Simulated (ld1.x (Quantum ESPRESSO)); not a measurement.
# Ytterbium: generating and testing a TM potential, part 2 of 2

Task: generate the file, and judge it by its errors in other configurations, its logarithmic derivatives, its ghosts and its cutoff.

ld1.x (Quantum ESPRESSO) 7.5; BP86, scalar-relativistic. Earlier steps stand in the parts before.

## Step 3: Transferability test

Input file Yb.test.in:

```
 &input
   title='Yb', zed=70., rel=1, dft='BP', iswitch=2,
   config='[Xe] 4f14 5d1 6s1 6p0'
 /
 &test
   file_pseudo='Yb.UPF', nconf=8,
   configts(1)='4f14 5s2 5p6 5d1 6s1 6p0',
   configts(2)='4f14 5s2 5p6 5d0 6s2 6p0',
   configts(3)='4f14 5s2 5p6 5d0 6s1 6p0',
   configts(4)='4f14 5s2 5p6 5d0 6s0 6p0',
   configts(5)='4f13 5s2 5p6 5d0 6s0 6p0',
   configts(6)='4f13 5s2 5p6 5d0 6s2 6p0',
   configts(7)='4f14 5s2 5p6 5d0.5 6s1.5 6p0',
   configts(8)='4f14 5s2 5p5 5d0 6s2 6p0'
 /
```

Command:

```console
ld1.x < Yb.test.in > Yb.test.out
```

Yb.test.out, the pseudopotential blocks:

```text
     ---------------------- Testing the pseudopotential ----------------------

     Yb
     scalar relativistic calculation

     atomic number is 70.00   valence charge is 24.00
     dft =BP   lsd =0 sic =0 latt =0  beta=0.20 tr2=1.0E-14
     mesh =1269 r(mesh) =  99.63413 xmin = -7.00 dx = 0.01250

     n l     nl             e AE (Ry)        e PS (Ry)    De AE-PS (Ry)
     4 3     4F   1(14.00)       -0.21102       -0.21058       -0.00044
     1 0     5S   1( 2.00)       -4.02130       -4.02130        0.00000
     2 1     5P   1( 6.00)       -2.00277       -2.00280        0.00002
     3 2     5D   1( 1.00)       -0.06052       -0.06052       -0.00000
     2 0     6S   1( 1.00)       -0.30248       -0.31486        0.01238  !
     3 1     6P   1( 0.00)       -0.10005       -0.10035        0.00030

     eps = 7.6E-15  iter = 21

     Etot =  -28123.051715 Ry,  -14061.525858 Ha, -382633.611320 eV
     Etotps =  -562.099826 Ry,    -281.049913 Ha,   -7647.757738 eV

     Ekin =     680.283086 Ry,     340.141543 Ha,    9255.722902 eV
     Encl =    -959.532765 Ry,    -479.766383 Ha,  -13055.108346 eV
     Ehrt =     475.885338 Ry,     237.942669 Ha,    6474.749873 eV
     Ecxc =    -135.668537 Ry,     -67.834269 Ha,   -1845.864482 eV
     (Ecc =     -70.363197 Ry,     -35.181598 Ha,    -957.340061 eV)
     Epseu=    -623.066948 Ry,    -311.533474 Ha,   -8477.257685 eV

     ---------------------- End of pseudopotential test ----------------------

     ---------------------- Testing the pseudopotential ----------------------

     Yb
     scalar relativistic calculation

     atomic number is 70.00   valence charge is 24.00
     dft =BP   lsd =0 sic =0 latt =0  beta=0.20 tr2=1.0E-14
     mesh =1269 r(mesh) =  99.63413 xmin = -7.00 dx = 0.01250

     n l     nl             e AE (Ry)        e PS (Ry)    De AE-PS (Ry)
     4 3     4F   1(14.00)       -0.23031       -0.21433       -0.01598  !
     1 0     5S   1( 2.00)       -4.04563       -4.03338       -0.01225  !
     2 1     5P   1( 6.00)       -2.02354       -2.01373       -0.00982  !
     3 2     5D   1( 0.00)       -0.05821       -0.05282       -0.00539  !
     2 0     6S   1( 2.00)       -0.29884       -0.30584        0.00700  !
     3 1     6P   1( 0.00)       -0.08692       -0.08552       -0.00140

     eps = 2.9E-16  iter = 16

     Etot =  -28123.293199 Ry,  -14061.646600 Ha, -382636.896880 eV
     Etotps =  -562.353672 Ry,    -281.176836 Ha,   -7651.211491 eV
     dEtot_ae =      -0.241484 Ry
     dEtot_ps =      -0.253846 Ry,   Delta E=       0.012362 Ry

     Ekin =     679.455113 Ry,     339.727556 Ha,    9244.457753 eV
     Encl =    -959.203771 Ry,    -479.601886 Ha,  -13050.632151 eV
     Ehrt =     475.741485 Ry,     237.870742 Ha,    6472.792644 eV
     Ecxc =    -135.676649 Ry,     -67.838325 Ha,   -1845.974855 eV
     (Ecc =     -70.363197 Ry,     -35.181598 Ha,    -957.340061 eV)
     Epseu=    -622.669849 Ry,    -311.334924 Ha,   -8471.854882 eV

     ---------------------- End of pseudopotential test ----------------------

     ---------------------- Testing the pseudopotential ----------------------

     Yb
     scalar relativistic calculation

     atomic number is 70.00   valence charge is 24.00
     dft =BP   lsd =0 sic =0 latt =0  beta=0.20 tr2=1.0E-14
     mesh =1269 r(mesh) =  99.63413 xmin = -7.00 dx = 0.01250

     n l     nl             e AE (Ry)        e PS (Ry)    De AE-PS (Ry)
     4 3     4F   1(14.00)       -0.72715       -0.72505       -0.00210
     1 0     5S   1( 2.00)       -4.54855       -4.54952        0.00097
     2 1     5P   1( 6.00)       -2.52538       -2.52862        0.00324
     3 2     5D   1( 0.00)       -0.48729       -0.49536        0.00808  !
     2 0     6S   1( 1.00)       -0.69556       -0.72517        0.02961  !
     3 1     6P   1( 0.00)       -0.41523       -0.12457       -0.29066  !

     eps = 4.0E-16  iter = 13

     Etot =  -28122.800159 Ry,  -14061.400079 Ha, -382630.188722 eV
     Etotps =  -561.843321 Ry,    -280.921660 Ha,   -7644.267808 eV
     dEtot_ae =       0.251556 Ry
     dEtot_ps =       0.256505 Ry,   Delta E=      -0.004949 Ry

     Ekin =     680.333474 Ry,     340.166737 Ha,    9256.408467 eV
     Encl =    -946.865694 Ry,    -473.432847 Ha,  -12882.764064 eV
     Ehrt =     463.771203 Ry,     231.885601 Ha,    6309.928664 eV
     Ecxc =    -135.321171 Ry,     -67.660585 Ha,   -1841.138325 eV
     (Ecc =     -70.363197 Ry,     -35.181598 Ha,    -957.340061 eV)
     Epseu=    -623.761132 Ry,    -311.880566 Ha,   -8486.702550 eV

     ---------------------- End of pseudopotential test ----------------------

     ---------------------- Testing the pseudopotential ----------------------

     Yb
     scalar relativistic calculation

     atomic number is 70.00   valence charge is 24.00
     dft =BP   lsd =0 sic =0 latt =0  beta=0.20 tr2=1.0E-14
     mesh =1269 r(mesh) =  99.63413 xmin = -7.00 dx = 0.01250

     n l     nl             e AE (Ry)        e PS (Ry)    De AE-PS (Ry)
     4 3     4F   1(14.00)       -1.30157       -1.32050        0.01893  !
     1 0     5S   1( 2.00)       -5.13228       -5.15074        0.01846  !
     2 1     5P   1( 6.00)       -3.10561       -3.12570        0.02009  !
     3 2     5D   1( 0.00)       -0.97765       -1.01657        0.03892  !
     2 0     6S   1( 0.00)       -1.09639       -1.19098        0.09459  !
     3 1     6P   1( 0.00)       -0.74459       -0.23041       -0.51418  !

     eps = 4.9E-15  iter = 12

     Etot =  -28121.899414 Ry,  -14060.949707 Ha, -382617.933457 eV
     Etotps =  -560.887751 Ry,    -280.443876 Ha,   -7631.266623 eV
     dEtot_ae =       1.152302 Ry
     dEtot_ps =       1.212075 Ry,   Delta E=      -0.059773 Ry

     Ekin =     681.629941 Ry,     340.814970 Ha,    9274.047798 eV
     Encl =    -932.464239 Ry,    -466.232120 Ha,  -12686.822287 eV
     Ehrt =     450.347070 Ry,     225.173535 Ha,    6127.284030 eV
     Ecxc =    -134.932723 Ry,     -67.466361 Ha,   -1835.853215 eV
     (Ecc =     -70.363197 Ry,     -35.181598 Ha,    -957.340061 eV)
     Epseu=    -625.467800 Ry,    -312.733900 Ha,   -8509.922949 eV

     ---------------------- End of pseudopotential test ----------------------

     ---------------------- Testing the pseudopotential ----------------------

     Yb
     scalar relativistic calculation

     atomic number is 70.00   valence charge is 24.00
     dft =BP   lsd =0 sic =0 latt =0  beta=0.20 tr2=1.0E-14
     mesh =1269 r(mesh) =  99.63413 xmin = -7.00 dx = 0.01250

     n l     nl             e AE (Ry)        e PS (Ry)    De AE-PS (Ry)
     4 3     4F   1(13.00)       -2.65280       -2.69833        0.04552  !
     1 0     5S   1( 2.00)       -6.31324       -6.33572        0.02248  !
     2 1     5P   1( 6.00)       -4.20550       -4.21392        0.00841  !
     3 2     5D   1( 0.00)       -1.83838       -1.84308        0.00470
     2 0     6S   1( 0.00)       -1.75279       -1.87407        0.12128  !
     3 1     6P   1( 0.00)       -1.29828       -1.39865        0.10037  !

     eps = 4.2E-15  iter = 15

     Etot =  -28119.938843 Ry,  -14059.969421 Ha, -382591.258535 eV
     Etotps =  -558.900238 Ry,    -279.450119 Ha,   -7604.225121 eV
     dEtot_ae =       3.112872 Ry
     dEtot_ps =       3.199588 Ry,   Delta E=      -0.086716 Ry

     Ekin =     664.776436 Ry,     332.388218 Ha,    9044.744186 eV
     Encl =    -902.258831 Ry,    -451.129416 Ha,  -12275.856776 eV
     Ehrt =     422.525212 Ry,     211.262606 Ha,    5748.748367 eV
     Ecxc =    -133.195849 Ry,     -66.597924 Ha,   -1812.221845 eV
     (Ecc =     -70.363197 Ry,     -35.181598 Ha,    -957.340061 eV)
     Epseu=    -610.747205 Ry,    -305.373603 Ha,   -8309.639053 eV

     ---------------------- End of pseudopotential test ----------------------

     ---------------------- Testing the pseudopotential ----------------------

     Yb
     scalar relativistic calculation

     atomic number is 70.00   valence charge is 24.00
     dft =BP   lsd =0 sic =0 latt =0  beta=0.20 tr2=1.0E-14
     mesh =1269 r(mesh) =  99.63413 xmin = -7.00 dx = 0.01250

     n l     nl             e AE (Ry)        e PS (Ry)    De AE-PS (Ry)
     4 3     4F   1(13.00)       -1.36624       -1.36020       -0.00604  !
     1 0     5S   1( 2.00)       -5.02549       -5.00692       -0.01856  !
     2 1     5P   1( 6.00)       -2.93159       -2.90265       -0.02894  !
     3 2     5D   1( 0.00)       -0.69615       -0.66719       -0.02896  !
     2 0     6S   1( 2.00)       -0.81648       -0.83828        0.02180  !
     3 1     6P   1( 0.00)       -0.48896       -0.49077        0.00181

     eps = 2.2E-15  iter = 14

     Etot =  -28122.518122 Ry,  -14061.259061 Ha, -382626.351407 eV
     Etotps =  -561.593809 Ry,    -280.796904 Ha,   -7640.873025 eV
     dEtot_ae =       0.533594 Ry
     dEtot_ps =       0.506017 Ry,   Delta E=       0.027577 Ry

     Ekin =     663.015126 Ry,     331.507563 Ha,    9020.780337 eV
     Encl =    -934.287603 Ry,    -467.143801 Ha,  -12711.630411 eV
     Ehrt =     451.666550 Ry,     225.833275 Ha,    6145.236477 eV
     Ecxc =    -134.177283 Ry,     -67.088641 Ha,   -1825.574935 eV
     (Ecc =     -70.363197 Ry,     -35.181598 Ha,    -957.340061 eV)
     Epseu=    -607.810599 Ry,    -303.905300 Ha,   -8269.684493 eV

     ---------------------- End of pseudopotential test ----------------------

     ---------------------- Testing the pseudopotential ----------------------

     Yb
     scalar relativistic calculation

     atomic number is 70.00   valence charge is 24.00
     dft =BP   lsd =0 sic =0 latt =0  beta=0.20 tr2=1.0E-14
     mesh =1269 r(mesh) =  99.63413 xmin = -7.00 dx = 0.01250

     n l     nl             e AE (Ry)        e PS (Ry)    De AE-PS (Ry)
     4 3     4F   1(14.00)       -0.21616       -0.20974       -0.00642  !
     1 0     5S   1( 2.00)       -4.02871       -4.02439       -0.00432
     2 1     5P   1( 6.00)       -2.00855       -2.00536       -0.00319
     3 2     5D   1( 0.50)       -0.05669       -0.05503       -0.00167
     2 0     6S   1( 1.50)       -0.29859       -0.30894        0.01036  !
     3 1     6P   1( 0.00)       -0.09212       -0.09212        0.00000

     eps = 4.7E-15  iter = 28

     Etot =  -28123.172603 Ry,  -14061.586302 Ha, -382635.256082 eV
     Etotps =  -562.226905 Ry,    -281.113452 Ha,   -7649.486731 eV
     dEtot_ae =      -0.120888 Ry
     dEtot_ps =      -0.127079 Ry,   Delta E=       0.006191 Ry

     Ekin =     679.868632 Ry,     339.934316 Ha,    9250.083968 eV
     Encl =    -959.439952 Ry,    -479.719976 Ha,  -13053.845551 eV
     Ehrt =     475.878106 Ry,     237.939053 Ha,    6474.651472 eV
     Ecxc =    -135.674023 Ry,     -67.837012 Ha,   -1845.939126 eV
     (Ecc =     -70.363197 Ry,     -35.181598 Ha,    -957.340061 eV)
     Epseu=    -622.859667 Ry,    -311.429834 Ha,   -8474.437494 eV

     ---------------------- End of pseudopotential test ----------------------

     ---------------------- Testing the pseudopotential ----------------------

     Yb
     scalar relativistic calculation

     atomic number is 70.00   valence charge is 24.00
     dft =BP   lsd =0 sic =0 latt =0  beta=0.20 tr2=1.0E-14
     mesh =1269 r(mesh) =  99.63413 xmin = -7.00 dx = 0.01250

     n l     nl             e AE (Ry)        e PS (Ry)    De AE-PS (Ry)
     4 3     4F   1(14.00)       -1.11511       -1.07934       -0.03577  !
     1 0     5S   1( 2.00)       -4.93467       -4.91816       -0.01651  !
     2 1     5P   1( 5.00)       -2.87315       -2.86512       -0.00803  !
     3 2     5D   1( 0.00)       -0.68617       -0.67197       -0.01420  !
     2 0     6S   1( 2.00)       -0.81431       -0.83327        0.01896  !
     3 1     6P   1( 0.00)       -0.48754       -0.49130        0.00376

     eps = 8.4E-15  iter = 15

     Etot =  -28120.859185 Ry,  -14060.429593 Ha, -382603.780428 eV
     Etotps =  -559.925194 Ry,    -279.962597 Ha,   -7618.170360 eV
     dEtot_ae =       2.192530 Ry
     dEtot_ps =       2.174632 Ry,   Delta E=       0.017898 Ry

     Ekin =     684.384873 Ry,     342.192437 Ha,    9311.530565 eV
     Encl =    -936.392093 Ry,    -468.196046 Ha,  -12740.263459 eV
     Ehrt =     455.849594 Ry,     227.924797 Ha,    6202.149681 eV
     Ecxc =    -134.973843 Ry,     -67.486922 Ha,   -1836.412688 eV
     (Ecc =     -70.363197 Ry,     -35.181598 Ha,    -957.340061 eV)
     Epseu=    -628.793725 Ry,    -314.396862 Ha,   -8555.174458 eV

     ---------------------- End of pseudopotential test ----------------------
```

Energies count from the reference configuration 4f14 5s2 5p6 5d1 6s1 6p0; the error is all-electron less pseudo.

| valence configuration | charge | ΔE all-electron (eV) | error AE − PS (meV) |
| --- | --- | --- | --- |
| 4f14 5s2 5p6 5d0 6s2 6p0 | 0 | -3.286 | +168 |
| 4f14 5s2 5p6 5d0 6s1 6p0 | +1 | 3.423 | -67 |
| 4f14 5s2 5p6 5d0 6s0 6p0 | +2 | 15.678 | -813 |
| 4f13 5s2 5p6 5d0 6s0 6p0 | +3 | 42.353 | -1180 |
| 4f13 5s2 5p6 5d0 6s2 6p0 | +1 | 7.260 | +375 |
| 4f14 5s2 5p6 5d0.5 6s1.5 6p0 | 0 | -1.645 | +84 |
| 4f14 5s2 5p5 5d0 6s2 6p0 | +1 | 29.831 | +244 |

## Step 4: Does it scatter like the atom?

Taken from the files of the generation run. The phase is arctan(r·u′/u) with u = r·R, unwrapped, with energies in Ry. A pole is an energy at which the radial function vanishes at the test radius. The pseudo phase is shifted by a multiple of π to meet the all-electron one at the reference energy. Levels narrower than the energy grid can be missing from the poles. The last column is the largest difference on the grid between −1 and +1 Ry.

```tsv
channel	radius (bohr)	reference (Ry)	poles AE	poles PS	window around the reference with phases within 0.05 rad (Ry)	largest difference near zero (rad)
s	3.79	-4.02	0.53, 4.62	0.45, 4.17	below -0.5	0.116
p	3.79	-2.00	-1.99, 1.37	-1.99, 1.36	below 2.9	0.010
d	3.79	-0.06	0.28, 3.01	0.28, 3.33	below 1.0	0.014
f	3.79	-0.21	2.17	2.20	below 3.2	0.007
```

Phases (rad) along the scan:

| E (Ry) | s AE | s PS | d AE | d PS |
| --- | --- | --- | --- | --- |
| -6.00 | 1.458 | 1.458 | 1.463 | 1.463 |
| -5.48 | 1.452 | 1.452 | 1.458 | 1.458 |
| -4.96 | 1.445 | 1.445 | 1.452 | 1.452 |
| -4.44 | 1.437 | 1.437 | 1.445 | 1.445 |
| -3.92 | 1.430 | 1.430 | 1.437 | 1.437 |
| -3.40 | 1.415 | 1.415 | 1.427 | 1.427 |
| -2.88 | 1.399 | 1.399 | 1.414 | 1.414 |
| -2.36 | 1.375 | 1.375 | 1.397 | 1.397 |
| -1.84 | 1.337 | 1.337 | 1.373 | 1.373 |
| -1.32 | 1.267 | 1.266 | 1.335 | 1.335 |
| -0.80 | 1.059 | 1.050 | 1.257 | 1.258 |
| -0.28 | -0.583 | -0.699 | 0.896 | 0.897 |
| 0.24 | -1.465 | -1.491 | -1.537 | -1.535 |
| 0.76 | -1.628 | -1.651 | -1.857 | -1.844 |
| 1.28 | -1.743 | -1.785 | -2.689 | -2.503 |
| 1.80 | -1.954 | -2.129 | -4.340 | -4.240 |
| 2.32 | -3.164 | -3.966 | -4.595 | -4.554 |
| 2.84 | -4.376 | -4.498 | -4.690 | -4.657 |
| 3.36 | -4.572 | -4.623 | -4.754 | -4.716 |
| 3.88 | -4.649 | -4.686 | -4.822 | -4.762 |
| 4.40 | -4.696 | -4.732 | -4.938 | -4.811 |
| 4.92 | -4.733 | -4.777 | -5.426 | -4.881 |

## Step 5: Cutoff and ghost test in a Bessel basis

A separate test, outside the generator: the pseudo-atom's Hamiltonian at the reference potential is diagonalised in spherical Bessel functions j_l(qr) that vanish at 20 bohr, with q² up to the cutoff.

Even at 400 Ry an occupied level stays 83 mRy from its reference, so no cutoffs are read. The ghost test is not conclusive.

## Step 6: What came out

The summary covers parts 1 to 2.

| quantity | value |
| --- | --- |
| cutoffs | not determined |
| bound ghosts | not determined |
| largest miss of a reference level | 168 meV (6s) |
| largest test error (AE − PS) | -1180 meV, for 4f13 5s2 5p6 5d0 6s0 6p0 |
| largest phase difference near zero energy, channels read | 0.116 rad |

In words: Already in the reference configuration the 6s level is off by 168 meV; it has no partial wave or projector of its own. The worst unpolarised test, 4f13 5s2 5p6 5d0 6s0 6p0, is off by 1180 meV on 42.4 eV; by total energies transferability rates as poor. Even at 400 Ry an occupied level stays 83 mRy from its reference, so no cutoffs are read. Ghosts could not be judged. Near zero energy the largest phase difference among the channels read is 0.12 rad, in the s channel.

Time and hardware: the calculation behind this needed 3.8 s (wall time) on one thread (processor not recorded).
